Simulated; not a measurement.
# AlOs: the cost of one run

Method: DFT PBE, scalar-relativistic, plane waves, PAW.

### 1 Starting point

Symmetry: Pm-3m, No. 221, cubic system. Conventional cell: a = 2.998 Å, b = 2.998 Å, c = 2.998 Å, α = 90.00°, β = 90.00°, γ = 90.00°. Al (site symmetry m-3m) has 8 Os at 2.60 Å as nearest neighbours. Around Os (site symmetry m-3m) lie 8 Al at 2.60 Å.

Structure file:

```
Al Os
1.0
     2.99791    0.00000    0.00000
     0.00000    2.99791    0.00000
     0.00000    0.00000    2.99791
Al Os
1 1
Direct
  0.00000 0.00000 0.00000
  0.50000 0.50000 0.50000
```

It goes back to an entry of the Materials Project, which need not be the stable form.

No relaxation comes first: the listed cell is the starting point.

### 2 Zero of energy

The reference gives a free energy of -11922.7820 eV, pressure 5.04 GPa, largest force 0.000 eV/Å and gap on the mesh none (metal). It was computed beforehand with the settings of the runs below.

### 3 The scan: energy and stress against strain

The cell is strained by ε times the Voigt pattern (0, 0, 0, 1, 0, 0) (xx, yy, zz, yz, xz, xy; engineering shear), with fractional coordinates fixed (clamped ions). The stress on the pattern is the sum of the stress components weighted by it, tension positive.

### 4 At ε = -0.1500

Input file input.yaml:

```yaml
crystal:
  lattice:
    - [2.99791198, 0.0, 0.0]
    - [0.0, 2.99791198, -0.2248433985]
    - [0.0, -0.2248433985, 2.99791198]
  atoms:
    - { symbol: Al, position: [0.0, 0.0, 0.0] }
    - { symbol: Os, position: [0.5, 0.5, 0.5] }
basis:
  ecutwfc: 420
kpoints:
  mp_grid: { grid: [16, 16, 16] }
hamiltonian:
  xc: pbe
scf:
  occupations: { method: gaussian, width: 0.15 }
output:
  forces: true
  stress: true
  eigenvalues: true
```

Command:

```bash
$ dft run input.yaml --threads 1 --pin off --max-ram 1228MiB --backend cpu --events-out ev --progress --plain --runs-dir out
```

What time and memory should one allow on 1 thread of an x86-64 CPU, shared host?

About 6.3 s, with a peak of 0.55 GiB.
